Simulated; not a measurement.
# C4H12O3Si: molecular dynamics, part 2 of 2

Aim: follow the molecule's vibrations and see whether its bonds hold. The start is relaxed first. Runs: 144 steps of 0.5 fs at constant energy, with velocities drawn for 100 K; 150 steps of 0.25 fs at constant energy, with velocities drawn for 400 K. SMILES of the start: CO[Si](C)(OC)OC.

RHF/6-31G.

### 7 Snapshots as a file

Positions (Å) and forces (eV/Å):

```xyz
20
time_fs=14.5 T=56 dE=0.1019
Si   -0.126   -0.245    0.556    0.526    0.020   -0.093
C     0.178    0.201    2.352    0.362    0.463   -0.294
H    -0.736    0.130    2.916   -0.214    0.157    0.136
H     0.898   -0.469    2.791    0.186   -0.137    0.061
H     0.580    1.221    2.413   -0.313   -0.474    0.058
O     1.317   -0.121   -0.324   -0.274   -0.127   -0.001
C     2.053   -0.883   -1.300   -0.066    0.869    0.257
H     1.615   -1.849   -1.440   -0.230   -0.310   -0.160
H     2.083   -0.312   -2.218   -0.274   -0.163   -0.116
H     3.076   -0.991   -0.982    0.016   -0.038    0.391
O    -1.368    0.742   -0.012    0.418   -0.034    0.004
C    -1.665    1.331   -1.267    0.203   -0.236   -0.293
H    -2.200    0.633   -1.903   -0.196    0.059    0.191
H    -2.272    2.199   -1.062    0.107    0.078   -0.297
H    -0.744    1.575   -1.794   -0.238    0.356    0.165
O    -0.641   -1.815    0.324    0.274   -0.239    0.100
C    -1.831   -2.569    0.409    0.385   -0.370   -0.241
H    -2.050   -2.818    1.438   -0.093    0.006    0.011
H    -2.646   -2.027   -0.030   -0.376    0.127   -0.021
H    -1.656   -3.475   -0.156   -0.202   -0.009    0.144
20
time_fs=29.0 T=48 dE=0.1215
Si   -0.102   -0.241    0.548   -0.753   -0.545    0.270
C     0.195    0.229    2.334   -0.396   -0.974    0.498
H    -0.743    0.186    2.904    0.420   -0.107   -0.277
H     0.928   -0.439    2.800   -0.348    0.263   -0.192
H     0.554    1.225    2.408    0.365    0.795   -0.026
O     1.322   -0.152   -0.304   -0.241    0.592   -0.145
C     2.058   -0.863   -1.277    0.023   -1.064    0.040
H     1.633   -1.873   -1.417    0.332    0.682    0.081
H     2.054   -0.348   -2.230   -0.015    0.116    0.177
H     3.072   -0.949   -0.898   -0.163   -0.016   -0.311
O    -1.380    0.720   -0.007    0.543    0.423   -0.401
C    -1.692    1.333   -1.258   -0.332   -0.081    0.260
H    -2.319    0.671   -1.835    0.016   -0.037   -0.099
H    -2.231    2.250   -1.076   -0.038   -0.018    0.164
H    -0.803    1.572   -1.813    0.290   -0.037   -0.167
O    -0.642   -1.821    0.315    0.125   -0.296   -0.104
C    -1.848   -2.568    0.386   -0.588    0.707    0.376
H    -2.034   -2.837    1.421   -0.059   -0.046   -0.109
H    -2.709   -1.980    0.024    0.605   -0.335    0.147
H    -1.762   -3.469   -0.194    0.215   -0.023   -0.183
20
time_fs=43.0 T=48 dE=0.1217
Si   -0.115   -0.265    0.554   -0.001    0.053    0.095
C     0.205    0.245    2.326    0.216    1.296   -0.574
H    -0.701    0.220    2.886   -0.551   -0.037    0.452
H     0.928   -0.389    2.782    0.477   -0.365    0.321
H     0.581    1.296    2.348   -0.303   -1.052   -0.087
O     1.308   -0.134   -0.296    0.241   -0.151   -0.060
C     2.066   -0.869   -1.254   -0.447    1.144   -0.405
H     1.676   -1.841   -1.414   -0.350   -0.847    0.147
H     1.980   -0.326   -2.189    0.419   -0.113    0.045
H     3.085   -0.926   -0.924    0.220    0.075    0.034
O    -1.331    0.729   -0.033    0.063   -0.018    0.057
C    -1.726    1.332   -1.246    0.319    0.685   -0.285
H    -2.427    0.707   -1.782    0.163   -0.107   -0.066
H    -2.209    2.272   -1.022   -0.132   -0.065    0.146
H    -0.855    1.578   -1.862   -0.338   -0.388    0.056
O    -0.625   -1.851    0.310   -0.083    0.006    0.420
C    -1.862   -2.544    0.384    0.566   -0.995   -0.329
H    -2.086   -2.904    1.381    0.267    0.147    0.059
H    -2.669   -1.941    0.051   -0.578    0.566   -0.262
H    -1.764   -3.402   -0.278   -0.169    0.167    0.235
20
time_fs=57.5 T=33 dE=0.1576
Si   -0.130   -0.291    0.565    0.739    0.318   -0.360
C     0.199    0.257    2.325   -0.220   -1.503    0.612
H    -0.686    0.254    2.976    0.440    0.063   -0.470
H     0.974   -0.372    2.790   -0.451    0.280   -0.251
H     0.590    1.234    2.244    0.288    1.105    0.134
O     1.307   -0.112   -0.300   -0.342    0.122   -0.002
C     2.053   -0.851   -1.250    0.406   -1.043    0.753
H     1.673   -1.881   -1.295    0.186    0.548   -0.289
H     2.068   -0.392   -2.219   -0.435    0.227   -0.237
H     3.079   -0.887   -0.902   -0.067   -0.038   -0.014
O    -1.270    0.745   -0.060   -0.398    0.152   -0.041
C    -1.759    1.354   -1.248   -0.282   -0.710    0.298
H    -2.483    0.686   -1.707   -0.072    0.196    0.041
H    -2.241    2.277   -0.963    0.142    0.003   -0.202
H    -0.967    1.505   -1.957    0.260    0.328   -0.065
O    -0.607   -1.887    0.333    0.077    0.074   -0.247
C    -1.869   -2.538    0.358   -0.351    0.890    0.500
H    -2.019   -2.879    1.369   -0.360   -0.251    0.060
H    -2.665   -1.829    0.090    0.311   -0.512    0.085
H    -1.871   -3.368   -0.313    0.130   -0.247   -0.305
20
time_fs=72.0 T=38 dE=0.1451
Si   -0.106   -0.289    0.557   -0.564    0.374    0.092
C     0.203    0.247    2.326    0.100    0.901   -0.265
H    -0.700    0.232    2.901   -0.402   -0.004    0.261
H     0.928   -0.371    2.814    0.340   -0.305    0.130
H     0.581    1.287    2.325   -0.264   -0.781   -0.094
O     1.291   -0.100   -0.302    0.833   -0.520   -0.184
C     2.054   -0.863   -1.225    0.093    0.890   -0.800
H     1.696   -1.874   -1.308   -0.074   -0.114    0.024
H     1.969   -0.343   -2.184    0.105   -0.511    0.182
H     3.101   -0.857   -0.947   -0.191   -0.027    0.235
O    -1.252    0.763   -0.080   -0.164   -0.618    0.495
C    -1.789    1.348   -1.244    0.416   -0.043   -0.241
H    -2.557    0.732   -1.685   -0.164   -0.182    0.120
H    -2.213    2.292   -0.954   -0.033    0.191   -0.142
H    -1.014    1.488   -1.993   -0.069    0.172    0.129
O    -0.599   -1.910    0.353   -0.273    0.607    0.386
C    -1.891   -2.534    0.360    0.457   -0.519   -0.673
H    -2.122   -2.982    1.323    0.212    0.206   -0.139
H    -2.659   -1.831    0.083   -0.155    0.125    0.081
H    -1.840   -3.312   -0.403   -0.204    0.157    0.402
```

Reading of run 1. The temperature starts at 100 K and averages 52 K in the second half, where it ranges from 30 to 83 K. About half is expected from a start at a minimum: kinetic energy passes into potential energy until both shares match. The total energy strays from its start by at most 0.08 meV/atom, 1.4 % of the mean kinetic energy, which is good for a step of 0.5 fs. No bond forms or breaks.

### 8 Run 2

150 steps of 0.25 fs at constant energy, with velocities drawn for 400 K, starting from the last frame of an earlier run, with new velocities.

Contents of input.yaml:

```yaml
crystal:
  periodic: [false, false, false]
  atoms:
    - { symbol: Si, position_ang: [-0.106499, -0.28924, 0.556603] }
    - { symbol: C, position_ang: [0.203538, 0.246712, 2.326001] }
    - { symbol: H, position_ang: [-0.700264, 0.231536, 2.900557] }
    - { symbol: H, position_ang: [0.928359, -0.371195, 2.814145] }
    - { symbol: H, position_ang: [0.581343, 1.287174, 2.325477] }
    - { symbol: O, position_ang: [1.291166, -0.09969, -0.301879] }
    - { symbol: C, position_ang: [2.054494, -0.862842, -1.225065] }
    - { symbol: H, position_ang: [1.695824, -1.874423, -1.308306] }
    - { symbol: H, position_ang: [1.968618, -0.34335, -2.184299] }
    - { symbol: H, position_ang: [3.1012, -0.856499, -0.946941] }
    - { symbol: O, position_ang: [-1.252456, 0.762694, -0.079571] }
    - { symbol: C, position_ang: [-1.789221, 1.348303, -1.244269] }
    - { symbol: H, position_ang: [-2.557146, 0.732335, -1.685188] }
    - { symbol: H, position_ang: [-2.213412, 2.292296, -0.953919] }
    - { symbol: H, position_ang: [-1.013949, 1.488019, -1.992878] }
    - { symbol: O, position_ang: [-0.599208, -1.910077, 0.353142] }
    - { symbol: C, position_ang: [-1.890744, -2.533894, 0.36037] }
    - { symbol: H, position_ang: [-2.121816, -2.982349, 1.322911] }
    - { symbol: H, position_ang: [-2.659106, -1.831008, 0.082982] }
    - { symbol: H, position_ang: [-1.840339, -3.311558, -0.403108] }
basis:
  gaussian: { orbitals: "6-31G" }
hamiltonian:
  xc: hf
md:
  timestep: 0.25
  n_steps: 150
  ensemble: nve
  temperature: 400.0
  initial_velocities: maxwell_boltzmann
  seed: 624826
```

The run is started by

```bash
$ dft run input.yaml --threads 2 --pin off --max-ram 3072MiB --backend cpu --events-out ev --progress --plain --runs-dir out
```

The log of the run, cut to the lines that bear on the results:

```text
Warning: RAYON_NUM_THREADS=2 ignored (pool sized by the plan → 2); use --threads N
[...]
Functional definition: HF
[...]
1394 factors; integrals over basis functions are off by at most 1.6e-4 eV
[...]
mean field -18282.34468165 eV, -671.8637748323 hartree, gradient 4.1e-5 eV, S^2 0.000000; 0 other end points of the search recorded, 0 dependent functions left out
[...]
reference -18282.34468165 eV, -671.8637748323 hartree; 37, 37 occupied and 63, 63 virtual orbitals, 1394 factors
md step     0: t =     0.00 fs  T =   400.0 K  F+E_penalty+E_count = -18282.34468165 eV  E_kin = 0.930672 eV  conserved = -18281.41400966 eV  (35 SCF iters)
[...]
md step    18: t =     4.50 fs  T =   320.1 K  F+E_penalty+E_count = -18282.15850372 eV  E_kin = 0.744680 eV  conserved = -18281.41382332 eV  (59 SCF iters)
[...]
md step    36: t =     9.00 fs  T =   263.9 K  F+E_penalty+E_count = -18282.02734705 eV  E_kin = 0.613895 eV  conserved = -18281.41345165 eV  (37 SCF iters)
[...]
md step    54: t =    13.50 fs  T =   244.3 K  F+E_penalty+E_count = -18281.98160613 eV  E_kin = 0.568346 eV  conserved = -18281.41326020 eV  (37 SCF iters)
[...]
md step    71: t =    17.75 fs  T =   249.4 K  F+E_penalty+E_count = -18281.99352819 eV  E_kin = 0.580343 eV  conserved = -18281.41318538 eV  (37 SCF iters)
md step    72: t =    18.00 fs  T =   252.2 K  F+E_penalty+E_count = -18281.99996923 eV  E_kin = 0.586780 eV  conserved = -18281.41318969 eV  (37 SCF iters)
```

### 9 The output, continued: dynamics from the last frame of an earlier run

The log, continued, cut to the lines that bear on the results:

```text
md step    73: t =    18.25 fs  T =   257.0 K  F+E_penalty+E_count = -18282.01110572 eV  E_kin = 0.597887 eV  conserved = -18281.41321824 eV  (37 SCF iters)
[...]
md step    92: t =    23.00 fs  T =   239.0 K  F+E_penalty+E_count = -18281.96917998 eV  E_kin = 0.556086 eV  conserved = -18281.41309417 eV  (37 SCF iters)
[...]
md step   111: t =    27.75 fs  T =   248.0 K  F+E_penalty+E_count = -18281.99018955 eV  E_kin = 0.576984 eV  conserved = -18281.41320556 eV  (37 SCF iters)
[...]
md step   130: t =    32.50 fs  T =   290.8 K  F+E_penalty+E_count = -18282.09000444 eV  E_kin = 0.676588 eV  conserved = -18281.41341692 eV  (37 SCF iters)
[...]
md step   149: t =    37.25 fs  T =   256.8 K  F+E_penalty+E_count = -18282.01079004 eV  E_kin = 0.597412 eV  conserved = -18281.41337774 eV  (37 SCF iters)
[...]
Atom 10 at    -1.287039     0.563697    -0.256016 Å, force     0.244112     0.233865    -0.029164 eV/Å
Atom 11 at    -1.970606     1.503644    -1.102791 Å, force    -0.986534    -1.026909     1.733654 eV/Å
Atom 12 at    -2.150734     1.034894    -2.047023 Å, force     0.112104    -0.010984    -0.507322 eV/Å
Atom 13 at    -2.977519     1.647009    -0.609243 Å, force     1.508805     0.426968    -0.786369 eV/Å
Atom 14 at    -1.381925     2.402189    -1.208388 Å, force    -0.315252     0.118106     0.050427 eV/Å
Atom 15 at    -0.622057    -1.890907     0.466356 Å, force     0.529107    -0.041284    -0.226151 eV/Å
Atom 16 at    -1.910337    -2.481107     0.343540 Å, force     0.334481     0.555976    -0.517844 eV/Å
Atom 17 at    -2.349844    -2.434791     1.305750 Å, force    -0.866622     0.033923     0.663133 eV/Å
Atom 18 at    -2.490953    -1.905871    -0.388792 Å, force     0.056450    -0.645072     0.386631 eV/Å
Atom 19 at    -1.813441    -3.525746     0.081016 Å, force     0.126754     0.227639    -0.323887 eV/Å
Dipole moment:    -0.349955     0.143787    -0.262846 e Å
```

Wall time 20 min (2 threads of AMD EPYC, shared host); peak memory 0.27 GiB.

### 10 Frames and traces

The trajectory, every 11 steps (energies from step 0):

| time (fs) | T (K) | potential energy change (meV/atom) | total energy change (meV/atom) |
| --- | --- | --- | --- |
| 0.0 | 400 | 0.0 | 0.00 |
| 2.8 | 309 | 10.6 | 0.04 |
| 5.5 | 300 | 11.6 | 0.01 |
| 8.2 | 239 | 18.8 | 0.04 |
| 11.0 | 296 | 12.1 | 0.01 |
| 13.8 | 250 | 17.5 | 0.03 |
| 16.5 | 262 | 16.1 | 0.03 |
| 19.2 | 290 | 12.8 | 0.02 |
| 22.0 | 273 | 14.8 | 0.03 |
| 24.8 | 267 | 15.4 | 0.02 |
| 27.5 | 250 | 17.5 | 0.04 |
| 30.2 | 321 | 9.2 | 0.01 |
| 33.0 | 273 | 14.9 | 0.04 |
| 35.8 | 278 | 14.2 | 0.01 |
| 37.5 | 253 | 17.1 | 0.04 |

time (fs), T (K) and a bar:
```
      0.0        400 ##############################
      1.8        339 ###################
      3.2        309 #############
      5.0        314 ##############
      6.5        260 ####
      8.2        239 
      9.8        292 ##########
     11.5        279 ########
     13.0        239 
     14.8        273 ######
     16.2        267 #####
     18.0        252 ##
     19.5        299 ###########
     21.2        305 ############
     22.8        244 #
     24.5        261 ####
     26.0        276 #######
     27.8        248 ##
     29.2        281 ########
     31.0        334 ##################
     32.5        291 ##########
     34.2        263 ####
     35.8        278 #######
     37.5        253 ###
```

### 11 Snapshots as a file

Positions (Å) and forces (eV/Å):

```xyz
20
time_fs=7.5 T=233 dE=0.3888
Si   -0.147   -0.294    0.561    2.729   -0.791   -0.221
C     0.223    0.268    2.305   -1.323    0.615   -0.101
H    -0.750    0.386    2.809    0.640    0.213    0.021
H     0.781   -0.469    2.854    0.456    0.147    0.072
H     0.721    1.258    2.221   -0.287   -1.065    0.373
O     1.309   -0.090   -0.291    0.050   -0.511   -0.266
C     2.066   -0.846   -1.235    1.295   -0.513    0.749
H     1.618   -1.833   -1.376    0.402    0.243    0.177
H     2.106   -0.364   -2.199   -0.163    0.348    0.034
H     3.139   -0.932   -0.857   -1.816   -0.037   -0.545
O    -1.198    0.715   -0.123   -1.640    0.806   -0.781
C    -1.817    1.367   -1.210   -0.595    2.225    1.201
H    -2.472    0.706   -1.724   -0.521   -0.388   -0.210
H    -2.387    2.250   -0.769    0.622   -1.558   -0.809
H    -1.124    1.798   -1.921    0.415   -0.338    0.191
O    -0.584   -1.938    0.379   -0.512    0.392   -0.224
C    -1.889   -2.524    0.348   -0.780    0.996   -0.726
H    -2.165   -2.788    1.332   -0.133   -0.662    0.914
H    -2.652   -1.792    0.026    0.580   -0.314   -0.062
H    -1.965   -3.377   -0.320    0.581    0.193    0.214
20
time_fs=15.0 T=277 dE=0.2874
Si   -0.143   -0.311    0.559    2.076   -0.029   -0.903
C     0.200    0.281    2.284   -0.069   -0.625    1.105
H    -0.685    0.631    2.820    0.275   -0.366   -0.115
H     0.753   -0.464    2.874   -0.677    0.090   -0.221
H     0.885    1.092    2.230    0.323    0.834   -0.338
O     1.329   -0.097   -0.286   -0.668   -0.281    0.386
C     2.079   -0.833   -1.239   -0.287   -0.946    1.005
H     1.630   -1.804   -1.412   -0.216    0.102   -0.301
H     2.168   -0.288   -2.152    0.157    0.289   -0.330
H     3.026   -1.046   -0.780    0.554    0.266   -0.293
O    -1.191    0.687   -0.181   -0.814   -0.105    0.839
C    -1.852    1.411   -1.167   -0.879   -0.651   -0.217
H    -2.424    0.690   -1.761    0.397    0.530   -0.338
H    -2.596    2.051   -0.697    0.517    0.224   -0.153
H    -1.118    1.952   -1.747   -0.390    0.137   -0.178
O    -0.584   -1.950    0.399   -0.041    0.809   -0.034
C    -1.906   -2.495    0.347    0.512   -0.054    0.767
H    -2.191   -2.753    1.366   -0.358    0.286   -0.275
H    -2.568   -1.765   -0.102   -0.279   -0.425    0.076
H    -1.857   -3.414   -0.198   -0.134   -0.085   -0.483
20
time_fs=22.5 T=252 dE=0.3461
Si   -0.101   -0.327    0.542   -0.739    1.246   -0.224
C     0.189    0.297    2.287    0.568   -1.086    0.038
H    -0.601    0.767    2.824   -0.747    0.148   -0.078
H     0.567   -0.523    2.902    0.008    0.267   -0.114
H     0.974    1.008    2.153    0.541    0.506    0.218
O     1.332   -0.116   -0.272    0.526   -0.639    0.161
C     2.091   -0.843   -1.220   -1.145    1.322   -1.479
H     1.583   -1.730   -1.552   -0.036   -0.245    0.063
H     2.257   -0.182   -2.073   -0.243   -0.278    0.074
H     3.035   -1.054   -0.849    1.520   -0.667    1.017
O    -1.212    0.656   -0.217   -0.182   -0.706    0.805
C    -1.909    1.438   -1.135    1.867   -0.880   -2.478
H    -2.296    0.827   -1.970   -0.112    0.224    0.800
H    -2.655    1.970   -0.665   -1.697    0.854    0.990
H    -1.238    2.148   -1.620    0.016   -0.038    0.315
O    -0.588   -1.938    0.419   -0.376    0.535    0.231
C    -1.906   -2.477    0.360   -0.133   -0.919    0.385
H    -2.362   -2.648    1.360    0.749    0.116   -0.794
H    -2.583   -1.879   -0.210   -0.167    0.710   -0.197
H    -1.794   -3.396   -0.182   -0.217   -0.470    0.269
20
time_fs=30.0 T=312 dE=0.2040
Si   -0.071   -0.321    0.522   -1.713    1.090    0.792
C     0.199    0.301    2.296    0.699    0.800   -1.144
H    -0.650    0.851    2.679    0.005    0.041   -0.038
H     0.403   -0.527    2.938    0.333   -0.271    0.449
H     1.085    0.979    2.205   -0.935   -0.699    0.530
O     1.352   -0.155   -0.253    1.183   -0.328   -0.360
C     2.108   -0.834   -1.226    0.921    0.057   -0.667
H     1.564   -1.681   -1.639    0.157    0.052    0.221
H     2.299   -0.125   -2.041    0.148   -0.445    0.390
H     3.072   -1.179   -0.789   -0.986    0.354   -0.428
O    -1.243    0.607   -0.230   -0.495    0.304   -0.561
C    -1.944    1.472   -1.140   -0.223    0.362    1.746
H    -2.272    0.950   -2.018    0.150   -0.238   -0.214
H    -2.826    1.861   -0.600    0.508   -0.451   -0.432
H    -1.349    2.344   -1.389    0.228   -0.353   -0.174
O    -0.603   -1.909    0.445   -0.168   -0.429   -0.138
C    -1.908   -2.482    0.351    0.033   -0.030   -0.396
H    -2.360   -2.524    1.325   -0.071   -0.079    0.327
H    -2.539   -1.869   -0.285    0.094   -0.199   -0.014
H    -1.836   -3.492   -0.051    0.132    0.461    0.110
20
time_fs=37.5 T=253 dE=0.3430
Si   -0.069   -0.296    0.514   -0.310    0.043    0.076
C     0.210    0.303    2.279   -0.199    0.897    0.458
H    -0.675    0.917    2.504    0.517   -0.264    0.346
H     0.305   -0.486    3.014   -0.386   -0.297   -0.221
H     1.114    0.909    2.450   -0.570   -0.131   -0.697
O     1.404   -0.202   -0.243   -0.375    0.623    0.082
C     2.135   -0.823   -1.257    1.115   -1.965    1.024
H     1.573   -1.653   -1.675    0.038    0.243   -0.289
H     2.430   -0.125   -2.009    0.125    0.271   -0.248
H     3.023   -1.286   -0.749   -0.698    0.708   -0.974
O    -1.287    0.564   -0.256    0.244    0.234   -0.029
C    -1.971    1.504   -1.103   -0.987   -1.027    1.734
H    -2.151    1.035   -2.047    0.112   -0.011   -0.507
H    -2.978    1.647   -0.609    1.509    0.427   -0.786
H    -1.382    2.402   -1.208   -0.315    0.118    0.050
O    -0.622   -1.891    0.466    0.529   -0.041   -0.226
C    -1.910   -2.481    0.344    0.335    0.556   -0.518
H    -2.350   -2.435    1.306   -0.867    0.034    0.663
H    -2.491   -1.906   -0.389    0.056   -0.645    0.387
H    -1.813   -3.526    0.081    0.127    0.228   -0.324
```

On run 2: The temperature starts at 400 K and averages 278 K in the second half, where it ranges from 237 to 334 K. The total energy strays from its start by at most 0.05 meV/atom, 0.1 % of the mean kinetic energy, which is good for a step of 0.25 fs. The bonds all hold.

### 12 Summary of results

This closing draws on all 2 parts.

| quantity | value |
| --- | --- |
| relaxation of the start | 26 moves, 0.750 eV lower |
| run 1: length | 144 steps of 0.5 fs |
| run 1: temperature, first and last step | 100 and 38 K |
| run 1: temperature, second half | mean 52 K, from 30 to 83 K |
| run 1: potential energy, second half | +6 meV/atom from this run's first step |
| run 1: largest change of the total energy | 0.08 meV/atom |
| run 1: bonds formed or broken | 0 |
| run 2: length | 150 steps of 0.25 fs |
| run 2: temperature, first and last step | 400 and 253 K |
| run 2: temperature, second half | mean 278 K, from 237 to 334 K |
| run 2: potential energy, second half | +14 meV/atom from this run's first step |
| run 2: largest change of the total energy | 0.05 meV/atom |
| run 2: bonds formed or broken | 0 |

**Reading.** Mean temperatures of the second halves: 52 K, 278 K. No bond formed or broke in any run. 38 fs on 20 atoms is far too short and small for converged averages. The nuclei move classically, without zero-point motion, which matters most for hydrogen. In so small a basis the energies are only a sketch.
